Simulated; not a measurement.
# Al3FeSi2: from a guess to a relaxed structure, part 2 of 4

Where does this trial cell of Al3FeSi2 go when cell and atoms are let free?

DFT PBE, scalar-relativistic, plane waves, PAW.

### 3 Rough relaxation on the coarse mesh

File input.yaml:

```yaml
crystal:
  lattice:
    - [3.56652421, 0.0, 0.0]
    - [-1.78326211, 3.08870057, 0.0]
    - [0.0, 0.0, 7.66372654]
  atoms:
    - { symbol: Al, position: [0.66666667, 0.33333333, 0.75885681] }
    - { symbol: Al, position: [0.66666667, 0.33333333, 0.24114319] }
    - { symbol: Al, position: [0.66666667, 0.33333333, 0.5] }
    - { symbol: Fe, position: [0.33333333, 0.66666667, 0.0], spin: 4.0 }
    - { symbol: Si, position: [0.66666667, 0.33333333, 0.0] }
    - { symbol: Si, position: [0.0, 0.0, 0.0] }
basis:
  ecutwfc: 420
kpoints:
  mp_grid: { grid: [6, 6, 2] }
hamiltonian:
  xc: pbe
scf:
  occupations: { method: gaussian, width: 0.1 }
  lower_state_search: "off"
output:
  forces: true
  stress: true
  eigenvalues: true
  populations: true
magnetization:
  spin_polarized: true
relax:
  adjacent_minimum: "off"
  f_tol: 0.04
  max_steps: 70
  cell: { stress_tol: 0.4 }
```

On the command line:

```
> dft run input.yaml --threads 1 --pin off --max-ram 2560MiB --backend cpu --events-out ev --progress --plain --runs-dir out
```

What it wrote:

```text
Warning: RAYON_NUM_THREADS=1 ignored (pool sized by the plan → 1); use --threads N
Engine: dft, aarch64-unknown-linux-gnu
Pseudopotentials: kind: paw
Pseudopotential: Al, paw, valence charge 3, recommended cutoff 420 eV (normal), Al.paw
Pseudopotential: Fe, paw, valence charge 16, recommended cutoff 420 eV (normal), Fe.paw
Pseudopotential: Si, paw, valence charge 4, recommended cutoff 420 eV (normal), Si.paw
Functional definition: PBE
  parameter kappa = 0.804
  parameter beta = 0.06672455060314922
  exchange = pbe_x(kappa = kappa, mu = beta*pi^2/3)
  correlation = pbe_c(beta = beta)
Crystal: 6 atoms, lattice volume = 84.423 Å³
Basis set: ecut = 420 eV, 1615 PW (Γ), exchange–correlation on 48×48×108 points (8 copies of the dense FFT grid, shifted against one another)
Bands: 25, of which v1, the nominal top of the filled ones, is band 17 counted from 1 (16 counted from 0)
Symmetry: 12 space group operations
Space group: P-6m2 (ITA 187), of the structure as read, at distance tolerance 4.4e-5 Å
Magnetic group: BNS 187.209 (UNI 1439), of the structure as read, at distance tolerance 4.4e-5 Å
k-points: 14 of 72 (time reversal used)
Non-local potential: Al, projectors of the file, l = 0: 2, l = 1: 2, l = 2: 1
Non-local potential: Fe, projectors of the file, l = 0: 3, l = 1: 2, l = 2: 3, l = 3: 1
Non-local potential: Si, projectors of the file, l = 0: 2, l = 1: 2, l = 2: 2
PAW form: soft (Blöchl's): semilocal exchange-correlation on the pseudo side does not see the compensation charge
PAW one-centre angular grid: Al, 110 points (default); XC on 64 Gauss nodes
PAW one-centre angular grid: Fe, 590 points (default); XC on 64 Gauss nodes
PAW one-centre angular grid: Si, 110 points (default); XC on 64 Gauss nodes
Initial density: superposition of atomic densities (chi_scale 0.1, normalization cell)
Starting moments: Σ|m| = 4 μB on 1 of 6 sites
Initial wavefunctions: pseudopotential atomic-orbital guess
Functional: x = pbe(κ = 0.804, μ = 0.2195149727645171), c = pbe(β = 0.06672455060314922)
SCF iter   1: F=—  HF=-7353.092038 eV  |F-HF|=—  |Δ(HF+E_count)|=         —  Δρ=1.64e-1 (↑7.17e-2 ↓1.64e-1)  dr2=4.47e1  dr2_m=9.53e0  M=0.901 μB ∫|m|=1.352 μB  β_m=0.30  ethr=3.10e-3  ⟨swp⟩=9.0  Hψ=4510  notcnv=0
preconditioner: auto → Kerker (q_TF=auto, 2.333 Å⁻¹)  [metal: Δε(μ)=0.018 eV  Ē_g=9.670 eV  σ=0.100 eV  W_gap=0.10  n_scr=22 (ndim 8)  ℏωp=20.2 eV  f_vac=0.000  D(μ)=4.58/eV (n_scr^D=36)]
spin=Collinear: Kerker preconditioning applied to the charge; magnetization (m = ρ↑ − ρ↓) channel mixes plain (no charge-response kernel on spin).
SCF iter   2: F=—  HF=-7350.409045 eV  |F-HF|=—  |Δ(HF+E_count)|=    2.68e0  Δρ=1.37e-1 (↑1.37e-1 ↓6.51e-2)  dr2=1.37e1  dr2_m=6.66e0  M=1.287 μB ∫|m|=1.992 μB  β_m=0.30  ethr=3.10e-3  ⟨swp⟩=3.8  Hψ=1740  notcnv=0  defer=68
Mixer restart at iter 2: flushing history
spin-set hold released at iteration 2 (the charge has settled, or the pull on large starting moments outlasts its swing): the magnetisation degrees of freedom join the quasi-Newton model from the next iteration; the mixer history was flushed
SCF iter   3: F=—  HF=-7349.693900 eV  |F-HF|=—  |Δ(HF+E_count)|=   7.15e-1  Δρ=1.06e-1 (↑5.93e-2 ↓1.06e-1)  dr2=1.35e1  dr2_m=4.94e0  M=1.025 μB ∫|m|=1.541 μB  β_m=0.48  ethr=3.10e-3  ⟨swp⟩=3.0  Hψ=1630  notcnv=0  defer=67
SCF iter   4: F=—  HF=-7349.490031 eV  |F-HF|=—  |Δ(HF+E_count)|=   2.04e-1  Δρ=9.03e-2 (↑9.03e-2 ↓2.33e-2)  dr2=5.53e0  dr2_m=1.83e0  M=1.041 μB ∫|m|=1.469 μB  β_m=0.53  ethr=3.10e-3  ⟨swp⟩=3.6  Hψ=1574  notcnv=0  defer=64
SCF iter   5: F=—  HF=-7348.872572 eV  |F-HF|=—  |Δ(HF+E_count)|=   6.17e-1  Δρ=1.64e-2 (↑1.64e-2 ↓8.91e-3)  dr2=7.70e-2  dr2_m=1.12e-1  M=0.595 μB ∫|m|=0.818 μB  β_m=0.81  ethr=3.10e-3  ⟨swp⟩=3.1  Hψ=1573  notcnv=0  defer=68
SCF iter   6: F=—  HF=-7348.919024 eV  |F-HF|=—  |Δ(HF+E_count)|=   4.65e-2  Δρ=1.32e-2 (↑1.32e-2 ↓2.65e-3)  dr2=1.15e-1  dr2_m=4.14e-2  M=0.322 μB ∫|m|=0.458 μB  β_m=0.90  ethr=2.33e-4  ⟨swp⟩=2.2  Hψ=1341  notcnv=0  defer=65
SCF iter   7: F=—  HF=-7348.935913 eV  |F-HF|=—  |Δ(HF+E_count)|=   1.69e-2  Δρ=5.66e-3 (↑1.34e-3 ↓5.66e-3)  dr2=2.05e-2  dr2_m=8.64e-3  M=0.085 μB ∫|m|=0.170 μB  β_m=0.95  ethr=2.33e-4  ⟨swp⟩=2.1  Hψ=949  notcnv=0  defer=65
SCF iter   8: F=—  HF=-7348.941937 eV  |F-HF|=—  |Δ(HF+E_count)|=   6.02e-3  Δρ=1.20e-3 (↑1.20e-3 ↓7.79e-4)  dr2=8.67e-3  dr2_m=8.53e-5  M=0.000 μB ∫|m|=0.031 μB  β_m=0.90  ethr=6.21e-5  ⟨swp⟩=2.2  Hψ=1014  notcnv=0  defer=65
SCF iter   9: F=—  HF=-7348.941574 eV  |F-HF|=—  |Δ(HF+E_count)|=   3.63e-4  Δρ=1.71e-3 (↑6.49e-4 ↓1.71e-3)  dr2=8.95e-3  dr2_m=2.80e-4  M=-0.019 μB ∫|m|=0.023 μB  β_m=0.92  ethr=2.63e-5  ⟨swp⟩=1.2  Hψ=759  notcnv=0  defer=65
SCF iter  10: F=—  HF=-7348.941148 eV  |F-HF|=—  |Δ(HF+E_count)|=   4.26e-4  Δρ=6.59e-4 (↑6.59e-4 ↓1.44e-4)  dr2=2.99e-4  dr2_m=9.91e-5  M=-0.010 μB ∫|m|=0.014 μB  β_m=0.96  ethr=2.63e-5  ⟨swp⟩=1.3  Hψ=672  notcnv=0  defer=62
SCF iter  11: F=—  HF=-7348.941174 eV  |F-HF|=—  |Δ(HF+E_count)|=   2.61e-5  Δρ=1.22e-4 (↑1.01e-4 ↓1.22e-4)  dr2=3.37e-6  dr2_m=9.00e-6  M=0.000 μB ∫|m|=0.006 μB  β_m=0.98  ethr=9.05e-7  ⟨swp⟩=2.2  Hψ=891  notcnv=0  defer=58
SCF iter  12: F=—  HF=-7348.941470 eV  |F-HF|=—  |Δ(HF+E_count)|=   2.96e-4  Δρ=5.34e-5 (↑4.55e-5 ↓5.34e-5)  dr2=1.07e-5  dr2_m=7.29e-8  M=-0.001 μB ∫|m|=0.001 μB  β_m=0.99  ethr=1.02e-8  ⟨swp⟩=2.5  Hψ=1185  notcnv=0  defer=58
SCF iter  13: F=—  HF=-7348.941470 eV  |F-HF|=—  |Δ(HF+E_count)|=   3.32e-7  Δρ=1.39e-5 (↑6.88e-6 ↓1.39e-5)  dr2=3.83e-7  dr2_m=3.76e-8  M=-0.001 μB ∫|m|=0.001 μB  β_m=0.99  ethr=1.02e-8  ⟨swp⟩=1.9  Hψ=721  notcnv=0  defer=58
SCF iter  14: F=—  HF=-7348.941470 eV  |F-HF|=—  |Δ(HF+E_count)|=   7.84e-8  Δρ=9.08e-6 (↑3.23e-6 ↓9.08e-6)  dr2=1.46e-7  dr2_m=1.61e-8  M=-0.000 μB ∫|m|=0.000 μB  β_m=1.00  ethr=3.03e-10  ⟨swp⟩=11.6  Hψ=3639  notcnv=0
iter 15 did not close the SCF: its close was put off for a magnetic moment that had not settled (scf_convergence_deferred on its scf_iter line)
SCF iter  15: F=-7348.941470 eV  HF=-7348.941470 eV  |F-HF|=1.09e-9  |Δ(HF+E_count)|=   1.72e-8  Δρ=1.30e-6 (↑1.30e-6 ↓9.86e-7)  dr2=2.33e-9  dr2_m=4.16e-10  M=-0.000 μB ∫|m|=0.000 μB  β_m=1.00  ethr=3.03e-10  ⟨swp⟩=4.1  Hψ=1887  notcnv=0
iter 16 did not close the SCF: its close was put off for a magnetic moment that had not settled (scf_convergence_deferred on its scf_iter line)
SCF iter  16: F=-7348.941470 eV  HF=-7348.941470 eV  |F-HF|=3.49e-10  |Δ(HF+E_count)|=   2.39e-9  Δρ=4.62e-7 (↑3.77e-7 ↓4.62e-7)  dr2=4.71e-10  dr2_m=3.68e-11  M=-0.000 μB ∫|m|=0.000 μB  β_m=0.94  ethr=7.05e-12  ⟨swp⟩=1.3  Hψ=1746  notcnv=0
SCF iter  17: F=-7348.941470 eV  HF=-7348.941470 eV  |F-HF|=2.64e-11  |Δ(HF+E_count)|=  1.90e-10  Δρ=9.81e-8 (↑9.81e-8 ↓8.99e-8)  dr2=2.69e-12  dr2_m=6.07e-12  M=-0.000 μB ∫|m|=0.000 μB  ethr=1.43e-12  ⟨swp⟩=1.0  Hψ=1677  notcnv=0
WARN: the starting moments were not kept: the SCF closed with an absolute magnetisation of 1.4e-5 μB, where they sum to 4 μB in size (1 site). That is at most 0.1 of that sum. Measured as dr2_m measures the in/out step, that magnetisation stands 1.1e-11 eV from none, at or under the dr2_threshold of 1.0e-7 eV: it is no larger than a step whose dr2_m would equal this threshold. The system may hold no moment; this SCF shows only that its start led to no more than that. To try another start: raise the starting moments (crystal.atoms[].spin, magnetization.per_species, magnetization.initial_magnetization, or on a non-collinear deck that types none of these the spinor_matrix: blocks that start its atoms; where the total moment is fixed, keep their sum and leave initial_magnetization as it is; typed ones take the place of any that the run laid by itself, positive ones on a crystal's lanthanoids without a Hubbard term where scf.initial_density.shell_occupations: [] is typed) or, if the notice of its spin-set hold's release reads "site moments contracting" or "site moments show no strong build", lengthen the hold (scf.mixing.spin_hold: { on: { confirm: 4 } }). Each may lead to a state that holds a moment. A second SCF, from the converged charge density, with the starting moments and any scf.initial_density.shell_occupations laid on it anew, would have followed, and was not run: the deck does not ask for one (magnetization.retry_lost_moments is false, the default). To let it run, set magnetization.retry_lost_moments: true and run the deck again, where that key's refused combinations let it; where memory then withholds it, that run's warning says so.
SCF 1 converged in 17 iterations: F = -7348.941470 eV  dr2 = 2.69e-12
relax step   1: F+E_penalty+E_count = -7348.94147015 eV  Δ(F+E_penalty+E_count) = +0.000e0 eV  max|allowed force component| = 4.278e0 eV/Å  Δτ_max = 0.0000 Å  P = +88.340 GPa  Ω = 84.423 Å³  (17 SCF iters, dr2 threshold 1.00e-7 eV, accepted)
[... from here on, the SCF cycles and remarks between the steps are left out ...]
relax step   2: F+E_penalty+E_count = -7353.30778853 eV  Δ(F+E_penalty+E_count) = -4.366e0 eV  max|allowed force component| = 1.839e0 eV/Å  Δτ_max = 0.0206 Å  P = +59.899 GPa  Ω = 91.944 Å³  energy of the carried Pulay correction = -4.320e-3 eV  (13 SCF iters, dr2 threshold 6.00e-7 eV, accepted)
relax step   3: F+E_penalty+E_count = -7356.41021402 eV  Δ(F+E_penalty+E_count) = -3.102e0 eV  max|allowed force component| = 7.075e-1 eV/Å  Δτ_max = 0.0104 Å  P = +37.207 GPa  Ω = 101.001 Å³  energy of the carried Pulay correction = -9.060e-3 eV  (17 SCF iters, dr2 threshold 6.00e-7 eV, accepted)
relax step   4: F+E_penalty+E_count = -7358.38233381 eV  Δ(F+E_penalty+E_count) = -1.972e0 eV  max|allowed force component| = 1.245e-1 eV/Å  Δτ_max = 0.0042 Å  P = +20.791 GPa  Ω = 111.040 Å³  energy of the carried Pulay correction = -1.381e-2 eV  (18 SCF iters, dr2 threshold 6.00e-7 eV, accepted)
relax step   5: F+E_penalty+E_count = -7359.52465051 eV  Δ(F+E_penalty+E_count) = -1.142e0 eV  max|allowed force component| = 2.630e-1 eV/Å  Δτ_max = 0.0130 Å  P = +5.067 GPa  Ω = 126.567 Å³  energy of the carried Pulay correction = -2.028e-2 eV  (14 SCF iters, dr2 threshold 6.00e-7 eV, accepted)
relax step   6: F+E_penalty+E_count = -7359.74984819 eV  Δ(F+E_penalty+E_count) = -2.252e-1 eV  max|allowed force component| = 1.539e-1 eV/Å  Δτ_max = 0.0017 Å  P = +0.893 GPa  Ω = 131.803 Å³  energy of the carried Pulay correction = -2.226e-2 eV  (13 SCF iters, dr2 threshold 6.00e-7 eV, accepted)
relax step   7: F+E_penalty+E_count = -7359.81135757 eV  Δ(F+E_penalty+E_count) = -6.151e-2 eV  max|allowed force component| = 3.758e-2 eV/Å  Δτ_max = 0.0053 Å  P = -0.977 GPa  Ω = 134.023 Å³  energy of the carried Pulay correction = -2.307e-2 eV  (11 SCF iters, dr2 threshold 6.00e-7 eV, accepted)
relax step   8: F+E_penalty+E_count = -7359.81672005 eV  Δ(F+E_penalty+E_count) = -5.362e-3 eV  max|allowed force component| = 1.570e-2 eV/Å  Δτ_max = 0.0011 Å  P = +0.133 GPa  Ω = 132.382 Å³  energy of the carried Pulay correction = -2.247e-2 eV  (10 SCF iters, dr2 threshold 6.00e-7 eV, accepted)
relax step   9: F+E_penalty+E_count = -7360.27611935 eV  Δ(F+E_penalty+E_count) = -4.594e-1 eV  max|allowed force component| = 1.829e-2 eV/Å  Δτ_max = 0.0000 Å  P = +4.067 GPa  Ω = 132.382 Å³  stress off target by 6.81e0 GPa  SCF on the basis re-selected at this cell (its energy is not comparable with the rows above)  (12 SCF iters)
relax step  10: F+E_penalty+E_count = -7360.39037331 eV  Δ(F+E_penalty+E_count) = -1.143e-1 eV  max|allowed force component| = 1.223e-1 eV/Å  Δτ_max = 0.0163 Å  P = +1.217 GPa  Ω = 138.193 Å³  energy of the carried Pulay correction = -1.583e-3 eV  (14 SCF iters, dr2 threshold 6.00e-7 eV, accepted)
relax step  11: F+E_penalty+E_count = -7360.40449993 eV  Δ(F+E_penalty+E_count) = -1.413e-2 eV  max|allowed force component| = 1.306e-2 eV/Å  Δτ_max = 0.0026 Å  P = -0.065 GPa  Ω = 141.139 Å³  energy of the carried Pulay correction = -2.724e-3 eV  (11 SCF iters, dr2 threshold 6.00e-7 eV, accepted)
relax step  12: F+E_penalty+E_count = -7360.40727673 eV  Δ(F+E_penalty+E_count) = -2.777e-3 eV  max|allowed force component| = 1.291e-2 eV/Å  Δτ_max = 0.0000 Å  P = -0.069 GPa  Ω = 141.139 Å³  stress off target by 1.42e-1 GPa  SCF on the basis re-selected at this cell (its energy is not comparable with the rows above)  (9 SCF iters)
basis re-selected at this cell: Δ(F+E_penalty+E_count) = -2.777e-3 eV, ΔP = -0.004 GPa vs the last step (what re-selecting the basis moved, of the pressure what is left beyond the Pulay correction that the steps carried, after the strain that the cell walked since its last selection, with what the two solves' SCF thresholds leave and, on support functions, any second-order correction that the steps lacked; it is no measure of the basis error at this ecutwfc). This SCF's stress stands 1.42e-1 GPa from its target on what of the cell is left free (relax.cell.stress_tol is 4.00e-1 GPa) and its largest allowed force component is 1.29e-2 eV/Å (relax.f_tol is 4.00e-2 eV/Å): within both
SCF converged after 9 iterations
Magnetization: -0.6587 μB (16.1707 up, 16.8293 down)
Absolute magnetization: 1.2530 μB (∫|ρ↑−ρ↓|, with the PAW one-centre terms)
Spin contamination: 0.1427 ħ² per cell (⟨S²⟩ above its minimum at these occupations)
Per-site moments (μB) at R_I (Å): [(-0.007027131968679914, 1.0025301047838242), (-0.007027131968679852, 1.0025301047838244), (0.011047985800164316, 1.0640018562372031), (-0.8804063779680142, 0.9604990339031289), (0.02423939625374324, 0.9604990339031289), (0.04086713169329821, 0.9604990339031291)]
Free energy (F): -7360.407277 eV
Harris-Foulkes:  -7360.407277 eV  (|F-HF|=3.13e-10)
Internal energy: -7360.393274 eV  (E = F + TS)
E sigma→0 (E₀):  -7360.400276 eV
Entropy (-TS):   -0.014002 eV (-2.334 meV/atom)
Fermi energy:    5.207878 eV
--- Per-component energies (eV) ---
  E_band       = -414.559427
  E_kinetic    = 499.007270
  E_local      = -6365.288326  (includes V_loc(G=0)·N_el)
  E_nonlocal   = 300.671145
  E_hartree    = 2896.116839
  E_xc         = -343.706099
  E_vxc        = -327.060578  (∫ρ·V_xc dr)
  E_paw        = -3792.886956  (= ΣΔE_a)
  E_vpaw       = -314.121400  (= ΣTr[D̂ρ^β])
  E_aug_tail   = 0.000892  (compensation charges beyond the density's cutoff)
  E_ewald      = -554.308038
  E_smearing   = -0.014002  (= −TS)
  E_closure    = -0.000000  (closes the sum)
  Σ components = -7360.407277   (vs F -7360.407277, Δ=0.00e0)
--- Forces (eV/Å), atoms counted from 1 ---
  atom   1  Al    -0.00000000    -0.00000000    -0.01290687
  atom   2  Al    -0.00000000    -0.00000000     0.01290687
  atom   3  Al     0.00000000    -0.00000000     0.00000000
  atom   4  Fe    -0.00000000    -0.00000000     0.00000000
  atom   5  Si    -0.00000000     0.00000000     0.00000000
  atom   6  Si     0.00000000    -0.00000000     0.00000000
  max |Σ_I F_I| component: 1.32e-16 eV/Å
--- Stress (GPa, compression-positive) ---
       -0.141614      -0.000000       0.000000
        0.000000      -0.141614       0.000000
        0.000000       0.000000       0.076443
  P = ⅓ Tr σ = -0.0689 GPa (-0.689 kbar)
--- Band table (eV; the first three rows and the last of 28) ---
  k-point 0 ↑: bands = ["-80.8749", "-47.1311", "-47.1311", "-46.7321", "-7.3965", "-1.8968", "-1.5694", "0.4064", "0.4064", "1.7384", "1.9519", "4.2460", "4.6306", "4.6306", "5.4680", "5.6020", "5.6020", "7.4439", "7.4439", "8.1904", "8.3261", "8.5558", "8.5558", "8.6640", "8.6640"]
  k-point 1 ↑: bands = ["-80.8749", "-47.1311", "-47.1311", "-46.7321", "-7.3958", "-2.2535", "-0.4513", "-0.1236", "0.4064", "0.4064", "3.5782", "4.4964", "4.6302", "4.6302", "5.0873", "5.6039", "5.6039", "6.8168", "7.4654", "7.4654", "8.1118", "8.1118", "8.1789", "9.9212", "9.9212"]
  k-point 2 ↑: bands = ["-80.8748", "-47.1316", "-47.1312", "-46.7320", "-7.0741", "-1.6468", "-1.3226", "-0.6775", "0.5010", "1.9241", "2.3213", "4.1423", "4.4909", "4.5095", "4.8100", "5.1123", "5.5341", "6.3195", "6.7005", "7.9706", "8.2931", "8.4106", "8.5378", "8.7423", "9.4112"]
  k-point 13 ↓: bands = ["-81.8940", "-48.0180", "-47.9822", "-47.9822", "-4.5403", "-3.8607", "-1.3076", "-0.4808", "1.1161", "1.8377", "1.8405", "3.1078", "3.2164", "3.6402", "3.7559", "4.3768", "4.5230", "5.5447", "5.7063", "5.8263", "6.2818", "6.5271", "7.5521", "9.1295", "9.5262"]
--- Relaxed structure (10 steps of the walk, 10 accepted, 2 SCFs on fresh bases) ---
  F+E_penalty+E_count = -7360.40727673 eV   max|allowed force component| = 1.291e-2 eV/Å   (the final SCF, on the basis selected at the relaxed cell)
  cell:  # Å, volume = 141.1387 Å³
    - [4.0330500056752525, 3.2643580932898595e-9, 0.0]
    - [-2.016525005664643, 3.4927237580155635, 0.0]
    - [0.0, 0.0, 10.019548901920134]
  atoms:
    - { symbol: Al, position: [0.6666666666666666, 0.3333333333333334, 0.7574365836837829] }
    - { symbol: Al, position: [0.6666666666666666, 0.3333333333333334, 0.2425634163162172] }
    - { symbol: Al, position: [0.6666666666666666, 0.3333333333333334, 0.5] }
    - { symbol: Fe, position: [0.3333333333333333, 0.6666666666666666, 8.488315705107383e-20] }
    - { symbol: Si, position: [0.6666666666666666, 0.3333333333333334, 8.488315705107383e-20] }
    - { symbol: Si, position: [-1.0279844965145692e-18, 5.551115143805298e-17, 8.488315705107383e-20] }
--- Löwdin populations: 6 sites ---
  site symbol       q [e]    m [muB]
     0     Al      2.9284     0.0210
     1     Al      2.9284     0.0210
     2     Al      3.0293     0.0711
     3     Fe     15.6814    -0.9152
     4     Si      4.0896     0.0224
     5     Si      3.9088     0.0785
  spilling = 0.013157 (of n_electrons = 33.000000)
```

It took 2.1 min on 1 thread of Arm Neoverse V2, shared host; peak memory 0.41 GiB.

Relaxation path:

```csv
step,energy from step 1 (eV/cell),largest force component (eV/Å),pressure (GPa),volume (Å³)
1,0.0000,4.2783,88.34,84.42
2,-4.3663,1.8395,59.90,91.94
3,-7.4687,0.7075,37.21,101.00
4,-9.4409,0.1245,20.79,111.04
5,-10.5832,0.2630,5.07,126.57
6,-10.8084,0.1539,0.89,131.80
7,-10.8699,0.0376,-0.98,134.02
8,-10.8753,0.0157,0.13,132.38
9,-11.3346,0.0183,4.07,132.38
10,-11.4489,0.1223,1.22,138.19
11,-11.4630,0.0131,-0.06,141.14
12,-11.4658,0.0129,-0.07,141.14
```

Step 1 is the start. Steps 9, 12 each repeat the geometry before them on a plane-wave basis chosen anew, so the energy can jump there without any move.

|  | before | after | change |
| --- | --- | --- | --- |
| a (Å) | 3.567 | 4.033 | +13.1 % |
| b (Å) | 3.567 | 4.033 | +13.1 % |
| c (Å) | 7.664 | 10.020 | +30.7 % |
| volume (Å³/atom) | 14.07 | 23.52 | +67.2 % |
| shortest distance (Å) | 1.848 | 2.328 | +26.0 % |
| space group (0.01 Å) | P-6m2 | P-6m2 | same |

The run keeps the 12 symmetry operations of the start, so it could not have lowered the symmetry.

By site:

| atom | moment in the atom's sphere (μB) | Löwdin electrons |
| --- | --- | --- |
| Al1 | -0.01 | 2.93 |
| Al2 | -0.01 | 2.93 |
| Al3 | 0.01 | 3.03 |
| Fe4 | -0.88 | 15.68 |
| Si5 | 0.02 | 4.09 |
| Si6 | 0.04 | 3.91 |

The Löwdin counts miss 0.43 of the 33 electrons, which the atomic orbitals do not span, so they are no charges.

[end of part 2 of 4]
